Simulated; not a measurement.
# CoCl2: the cost of one run

Computed with an electronic-structure code (DFT PBE+U (U_eff = 3.3 eV on Co 3d), scalar-relativistic, plane waves, PAW, unless a step's input says otherwise).

The runs add the D3(BJ) dispersion term to the functional named.

### Step 1. The starting structure

The structure is trigonal, space group R-3m (No. 166). Conventional cell: a = 3.448 Å, b = 3.448 Å, c = 16.961 Å, α = 90.00°, β = 90.00°, γ = 120.00°. Co (site symmetry -3m) has 6 Cl at 2.44 Å as nearest neighbours. Around Cl (site symmetry 3m) lie 3 Co at 2.44 Å.

Structure file:

```xyz
3
Lattice="1.7239 0.9953 5.6535 -1.7239 0.9953 5.6535 0.0000 -1.9905 5.6535" Properties=species:S:1:pos:R:3 pbc="T T T"
Co    1.7239    0.9953    5.6535
Cl    0.0000    0.0000   12.7204
Cl    0.0000    0.0000    4.2401
```

Starting moments: Co 3.00 μB.

### Step 2. First run, at the start cell

input.yaml

```yaml
crystal:
  lattice:
    - [1.72385772, 0.99526972, 5.65351912]
    - [-1.72385772, 0.99526972, 5.65351912]
    - [0.0, -1.99053943, 5.65351912]
  atoms:
    - { symbol: Co, position: [1.0, 0.0, 0.0], spin: 3.0 }
    - { symbol: Cl, position: [0.75, 0.75, 0.75] }
    - { symbol: Cl, position: [0.25, 0.25, 0.25] }
basis:
  ecutwfc: 420
  ecutrho_ratio: 4
kpoints:
  mp_grid: { grid: [5, 5, 5] }
hamiltonian:
  xc: pbe
  hubbard: { sites: [{ species: Co, l: d, u_eff: 3.3 }] }
  dispersion: d3bj
scf:
  occupations: { method: gaussian, width: 0.05 }
output:
  forces: true
  stress: true
  eigenvalues: true
  populations: true
  hubbard: { sites: [{ species: Co, l: d }] }
magnetization:
  spin_polarized: true
```

The run is started by

```sh
$ dft run input.yaml --threads 4 --pin off --max-ram 10240MiB --backend cpu --events-out ev --progress --plain --runs-dir out
```

What time and memory should one allow on 4 threads of Intel Xeon Platinum 8488C (Sapphire Rapids), shared host?

About 4.1 s, with a peak of 0.61 GiB.
